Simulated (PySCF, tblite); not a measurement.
# C4H6BrOSi radical: geometry, infrared bands and EPR parameters

Wanted: the infrared bands and EPR parameters of C4H6BrOSi radical (`C=C1[SiH]OC[C@@H]1Br`), by calculation.

Programs: tblite 0.8.0 and PySCF 2.14.0, with density-fitted response routines of our own. Each step states its level of theory. These are calculated values for one molecule in the gas phase, unless marked as measured. Atoms are numbered from 0 throughout.

### 1 The starting structure

13 atoms, charge 0, multiplicity 2; geometry from: force field or distance geometry start.

Bonds of the start (Å): C0–C1 1.35, C1–Si2 1.86, Si2–O3 1.75, O3–C4 1.38, C4–C5 1.48, C5–Br6 1.94, C5–C1 1.49, C0–H7 1.09, C0–H8 1.10, Si2–H9 1.49, C4–H10 1.14, C4–H11 1.12, C5–H12 1.09.

### 2 Geometry optimisation with GFN2-xTB

Job settings and geometry (Å):

```
{"job": {"kind": "relax", "xc": "GFN2-xTB", "basis": "xTB"}, "charge": 0, "multiplicity": 2}
C      2.129900    -0.269700     0.089400
C      0.841900     0.071200    -0.105700
Si     0.173400     1.776800    -0.412000
O     -1.347000     1.176600    -1.030700
C     -1.571800     0.066000    -0.244800
C     -0.372600    -0.796500    -0.107200
Br    -0.452900    -1.848100     1.519800
H      2.899200     0.503500     0.068900
H      2.364400    -1.330600     0.269100
H     -0.040700     2.410000     0.917700
H     -2.331000    -0.564400    -0.805800
H     -2.024400     0.317400     0.746400
H     -0.272600    -1.511500    -0.922800
```

Started as:

```sh
$ OMP_NUM_THREADS=1 python probes_run.py task.json out
```

One launch serves the whole session: the jobs run in the order shown.

Standard output:

```text
step      E/eV     max force
  0    -583.40989    2.941
  1    -583.63113    1.255
  2    -583.69449    0.849
  3    -583.72364    0.486
  4    -583.74259    0.307
  5    -583.75257    0.333
  6    -583.76100    0.305
  7    -583.77097    0.274
  8    -583.78111    0.296
  9    -583.79015    0.281
 10    -583.79697    0.241
 11    -583.80292    0.201
 12    -583.80889    0.240
 13    -583.81602    0.309
 14    -583.82467    0.303
 15    -583.83237    0.212
 16    -583.83825    0.190
 17    -583.84328    0.179
 18    -583.84695    0.197
 19    -583.85004    0.176
 20    -583.85313    0.141
 21    -583.85607    0.146
 22    -583.85874    0.121
 23    -583.86096    0.122
 24    -583.86238    0.097
 25    -583.86310    0.054
 26    -583.86356    0.058
 27    -583.86408    0.079
 28    -583.86486    0.109
 29    -583.86587    0.103
 30    -583.86692    0.087
 31    -583.86787    0.096
 32    -583.86891    0.094
 33    -583.87018    0.113
 34    -583.87156    0.110
 35    -583.87255    0.067
 36    -583.87324    0.056
 37    -583.87367    0.062
 38    -583.87409    0.050
 39    -583.87442    0.063
 40    -583.87476    0.062
 41    -583.87508    0.050
 42    -583.87546    0.059
 43    -583.87592    0.063
 44    -583.87642    0.059
 45    -583.87696    0.063
 46    -583.87760    0.084
 47    -583.87856    0.098
 48    -583.88014    0.113
 49    -583.88246    0.142
 50    -583.88477    0.122
 51    -583.88659    0.109
 52    -583.88785    0.092
 53    -583.88886    0.093
 54    -583.88996    0.111
 55    -583.89137    0.113
 56    -583.89330    0.165
 57    -583.89553    0.167
 58    -583.89780    0.139
 59    -583.89966    0.091
 60    -583.90020    0.067
 61    -583.90081    0.042
 62    -583.90105    0.046
 63    -583.90136    0.039
 64    -583.90158    0.032
 65    -583.90174    0.039
 66    -583.90190    0.031
 67    -583.90200    0.026
 68    -583.90208    0.018
 69    -583.90213    0.019
 70    -583.90217    0.015
 71    -583.90218    0.008
```

Along the way: (not every step is listed)

```csv
step,energy from step 0 (eV),largest force (eV/Å)
0,0.0000,2.9414
1,-0.2212,1.2555
2,-0.2846,0.8485
3,-0.3138,0.4861
4,-0.3327,0.3074
5,-0.3427,0.3325
6,-0.3511,0.3054
7,-0.3611,0.2744
8,-0.3712,0.2964
13,-0.4061,0.3091
18,-0.4371,0.1971
23,-0.4511,0.1218
28,-0.4550,0.1093
33,-0.4603,0.1132
38,-0.4642,0.0496
43,-0.4660,0.0625
48,-0.4702,0.1132
53,-0.4790,0.0927
58,-0.4879,0.1388
63,-0.4915,0.0387
66,-0.4920,0.0308
67,-0.4921,0.0257
68,-0.4922,0.0185
69,-0.4922,0.0188
70,-0.4923,0.0153
71,-0.4923,0.0079
```

Close pairs (by a distance rule), those that changed most:

```csv
bond,before (Å),after (Å),change (Å)
Si2–O3,1.748,1.652,-0.096
C4–C5,1.484,1.532,+0.048
C4–H10,1.135,1.094,-0.041
Si2–H9,1.488,1.454,-0.034
C0–H8,1.101,1.080,-0.022
C4–H11,1.118,1.097,-0.021
C1–Si2,1.857,1.878,+0.020
C0–C1,1.347,1.327,-0.019
```

The final coordinates are the input of the step that follows.

### 3 Harmonic vibrations with GFN2-xTB

Job settings and geometry (Å):

```
{"job": {"kind": "ir", "xc": "GFN2-xTB", "basis": "xTB"}, "charge": 0, "multiplicity": 2}
C      2.040828    -0.253061     0.308123
C      0.824909     0.097457    -0.091968
Si     0.132739     1.754449    -0.640440
O     -1.433257     1.230446    -0.687560
C     -1.624373    -0.024795    -0.101882
C     -0.336847    -0.843338    -0.240181
Br    -0.356284    -2.318591     1.040920
H      2.838932     0.466271     0.357535
H      2.278054    -1.259404     0.618772
H      0.269097     2.872389     0.279866
H     -2.469237    -0.515325    -0.593564
H     -1.867677     0.110555     0.959387
H     -0.301274    -1.316565    -1.226735
```

Standard output:

```text
mode    cm-1     km/mol
  1      64.3      0.69
  2     163.9      9.35
  3     181.5      1.67
  4     233.0      2.65
  5     266.5      5.88
  6     352.3      1.38
  7     429.5     11.53
  8     457.7     19.50
  9     545.1     26.02
 10     575.1     49.61
 11     667.4      8.81
 12     698.6     22.57
 13     724.8      9.44
 14     778.6    140.40
 15     892.6     25.16
 16     895.6      4.21
 17    1005.5      6.53
 18    1051.2     13.16
 19    1078.7     51.41
 20    1127.0     19.37
 21    1185.9     21.05
 22    1189.4     25.61
 23    1253.5      1.17
 24    1325.0      0.10
 25    1407.8      9.23
 26    1490.2      0.68
 27    1658.4     27.02
 28    2313.8    293.28
 29    2908.9     13.67
 30    2921.5     33.26
 31    2962.7     27.33
 32    3078.1      9.48
 33    3130.6     31.91
```

Which atoms move in the most intense modes:

```csv
cm⁻¹,km/mol,atoms
575,49.6,H9 76 %
779,140.4,"O3 51 %, Si2 31 %"
1079,51.4,"C4 46 %, O3 29 %, C5 15 %"
1658,27.0,"C1 53 %, C0 41 %"
2314,293.3,H9 97 %
2922,33.3,"H12 76 %, H11 17 %"
2963,27.3,H10 90 %
3131,31.9,H7 87 %
```

### 4 g tensor and hyperfine couplings: B3LYP/def2-TZVP-core+pcH-1

Settings changed since step 3:

```diff
@@ -1,2 +1,2 @@
-{"job": {"kind": "ir", "xc": "GFN2-xTB", "basis": "xTB"}, "charge": 0, "multiplicity": 2}
+{"job": {"kind": "epr", "basis": "pcH-1"}, "charge": 0, "multiplicity": 2}
 C      2.040828    -0.253061     0.308123
```

With the program's defaults for keys left out, this is: UKS B3LYP, def2-TZVP-core on Br, pcH-1 on C H O Si, non-relativistic, mean-field spin-orbit, GIAO.

Standard output:

```text
UKS, coarse grid
  cycle   1  E = -3094.79063006  |g| = 1.65e+00
  cycle   2  E = -3094.48927649  |g| = 1.16e+00
  cycle   3  E = -3094.70681000  |g| = 8.33e-01
  cycle   4  E = -3094.93287093  |g| = 1.07e-01
  cycle   5  E = -3094.93482854  |g| = 5.68e-02
  cycle   6  E = -3094.93614671  |g| = 1.41e-02
  cycle   7  E = -3094.93623694  |g| = 6.10e-03
  cycle   8  E = -3094.93625691  |g| = 2.50e-03
  cycle   9  E = -3094.93625932  |g| = 7.81e-04
UKS, final grid
  cycle   1  E = -3094.93622445  |g| = 1.06e-03
  cycle   2  E = -3094.93622358  |g| = 1.82e-03
  cycle   3  E = -3094.93622499  |g| = 1.82e-04
  cycle   4  E = -3094.93622502  |g| = 9.20e-05
  cycle   5  E = -3094.93622503  |g| = 5.48e-05
  cycle   6  E = -3094.93622504  |g| = 2.58e-05
E = -3094.93622504 Eh   <S^2> = 0.7530 (exact 0.7500)
g shifts (ppm)      1          2          3
  rmc          -157       -157       -157
  gc             51         26         87
  oz_so        -219       1037       2879
  total        -324        906       2809
hyperfine (MHz)  atom isotope    a_iso     a_fc   dipolar eigenvalues
    0   13C       8.29       8.32     -8.59     -7.58     16.17
    1   13C      27.90      27.91    -10.16     -1.09     11.25
    2  29Si    -598.46    -599.34   -148.00     71.75     76.24
    3   17O     -42.83     -42.72    -26.22     12.88     13.34
    4   13C       9.83       9.83     -1.69     -1.27      2.96
    5   13C      13.48      13.45     -0.77     -0.08      0.85
    6  79Br       0.93       1.19     -4.64     -2.18      6.82
    7    1H      -5.09      -5.09     -2.09     -0.97      3.06
    8    1H      -4.48      -4.48     -4.50     -0.97      5.47
    9    1H     161.19     161.18     -7.74      0.84      6.91
   10    1H      -1.84      -1.85     -1.86     -1.52      3.38
   11    1H       9.88       9.88     -1.73     -1.29      3.02
   12    1H      -3.34      -3.35     -1.64     -1.35      2.99
```

Run time: 6.7 min. Hardware: 1 thread of Intel Xeon at 2.50GHz, shared host; peak memory 1.3 GiB.

Principal g values 2.00200, 2.00323, 2.00513; g(iso) = 2.00345, against 2.00232 for a free electron.

Hyperfine couplings, nucleus by nucleus at this fixed geometry (no averaging over rotations):

```csv
nuclei,isotope,a(iso) (MHz),"a(iso) (G, at g = 2.0023)",largest dipolar term (MHz)
Si2,29Si,-598.5,-213.5,-148.0
H9,1H,161.2,57.5,-7.7
O3,17O,-42.8,-15.3,-26.2
C1,13C,27.9,10.0,11.3
C5,13C,13.5,4.8,0.8
H11,1H,9.9,3.5,3.0
C4,13C,9.8,3.5,3.0
C0,13C,8.3,3.0,16.2
H7,1H,-5.1,-1.8,3.1
H8,1H,-4.5,-1.6,5.5
H12,1H,-3.3,-1.2,3.0
H10,1H,-1.8,-0.7,3.4
Br6,79Br,0.9,0.3,6.8
```

Mulliken spin populations:

C0 0.11; C1 -0.04; Si2 0.80; O3 0.05; C4 0.00; C5 0.00; Br6 0.00; H7 0.00; H8 0.00; H9 0.07; H10 0.00; H11 0.01; H12 0.00

In first order the couplings over 0.8 MHz of 1H, 79Br give 256 distinct lines over 67.3 G.

The fields below are evaluated on a grid from the run's orbitals.

ELF in a plane through or near 7 of the atoms.

Ten even steps from '0' (0.00) to '9' (1.00):
```
0000000000000000000000000000
0000000000000000000000000000
0000000000000000000000000000
0000000000024542000000000000
0000000000168985100000000000
0000000000267532112210000000
0000011000120671577752000000
0000699820275124846862000000
0002999972489832577510000000
0001699955855632443554200000
0000146643823967843999930000
0000027996336751867999940000
0000069998002555411799710000
0000038971024554310000000000
0000000000367777641000000000
0000000001478888763000000000
0000000000256777641000000000
0000000000012232200000000000
0000000000000000000000000000
0000000000000000000000000000
```
The map spans 10.9 Å across and 10.9 Å up, centred on the molecule. Atoms in the plane (x, y in Å): C0 (-2.1, -0.2), C1 (-0.8, 0.2), Si2 (0.0, 1.8), O3 (1.6, 1.2), C5 (0.3, -0.8), H7 (-2.8, 0.6), H10 (2.5, -0.6).

log10 of the density (e/Å³) in the same plane.

Values, 10 rows by 14 columns:
```
-4.0 -4.0 -4.0 -4.0 -4.0 -4.0 -4.0 -4.0 -4.0 -4.0 -4.0 -4.0 -4.0 -4.0
-4.0 -4.0 -4.0 -4.0 -3.7 -2.8 -2.4 -2.3 -2.7 -3.5 -4.0 -4.0 -4.0 -4.0
-4.0 -4.0 -4.0 -3.8 -2.8 -1.7 -0.8 -0.7 -1.4 -2.2 -3.1 -4.0 -4.0 -4.0
-4.0 -3.8 -2.9 -2.2 -2.1 -1.2 -0.4  1.1 -0.3 -0.1 -1.2 -2.6 -4.0 -4.0
-4.0 -2.9 -1.5 -0.2 -0.3 -0.3  0.1 -0.4  0.0  0.5 -1.0 -2.2 -3.6 -4.0
-4.0 -3.0 -1.7 -0.4  1.0  0.3  0.4  0.1  0.1  0.4 -0.2 -1.3 -3.0 -4.0
-4.0 -3.5 -2.3 -0.8 -0.2 -1.1 -0.7  0.1 -0.3 -1.0 -1.1 -1.8 -3.3 -4.0
-4.0 -4.0 -3.4 -2.4 -2.1 -1.4 -0.6 -0.2 -0.7 -1.7 -2.7 -3.5 -4.0 -4.0
-4.0 -4.0 -4.0 -4.0 -3.0 -2.1 -1.4 -1.1 -1.4 -2.3 -3.3 -4.0 -4.0 -4.0
-4.0 -4.0 -4.0 -4.0 -4.0 -3.4 -2.9 -2.8 -2.9 -3.5 -4.0 -4.0 -4.0 -4.0
```
The map spans 10.9 Å across and 10.9 Å up, centred on the molecule. Atoms in the plane (x, y in Å): C0 (-2.1, -0.2), C1 (-0.8, 0.2), Si2 (0.0, 1.8), O3 (1.6, 1.2), C5 (0.3, -0.8), H7 (-2.8, 0.6), H10 (2.5, -0.6).

On the surface of density 0.002 e/bohr³ the electrostatic potential runs from -1.14 V near O3 to 1.29 V near H7.

The spin density lies nearest to Si2 62 %; H9 13 %; O3 8 %; C0 7 %.

### 5 What came out

```
                                 quantity                    value
strongest single infrared mode (GFN2-xTB)    2314 cm⁻¹, 293 km/mol
             zero-point energy (GFN2-xTB)            55.8 kcal/mol
                           g(iso) (B3LYP)                  2.00345
                                     ⟨S²⟩       0.753 (exact 0.75)
                           largest a(iso)  29Si on Si2, -598.5 MHz
    surface potential, least and greatest       -1.14 V and 1.29 V
```

**Reading.** The optimisation took 71 steps and gained 0.492 eV; among the close pairs (by a distance rule), Si2–O3 changed most, from 1.748 to 1.652 Å. No mode is imaginary among the 33: a minimum at this level. The strongest single mode, at 2314 cm⁻¹, moves mainly H9. Unscaled tight-binding wavenumbers are off by several per cent, some by more. Its intensities can rank the bands wrongly. Most of the unpaired spin sits on Si2 (0.80 e). The isotropic g lies 1.1 ppt above the free-electron value. The hyperfine terms hold no scalar relativity, which the heavier nuclei need.
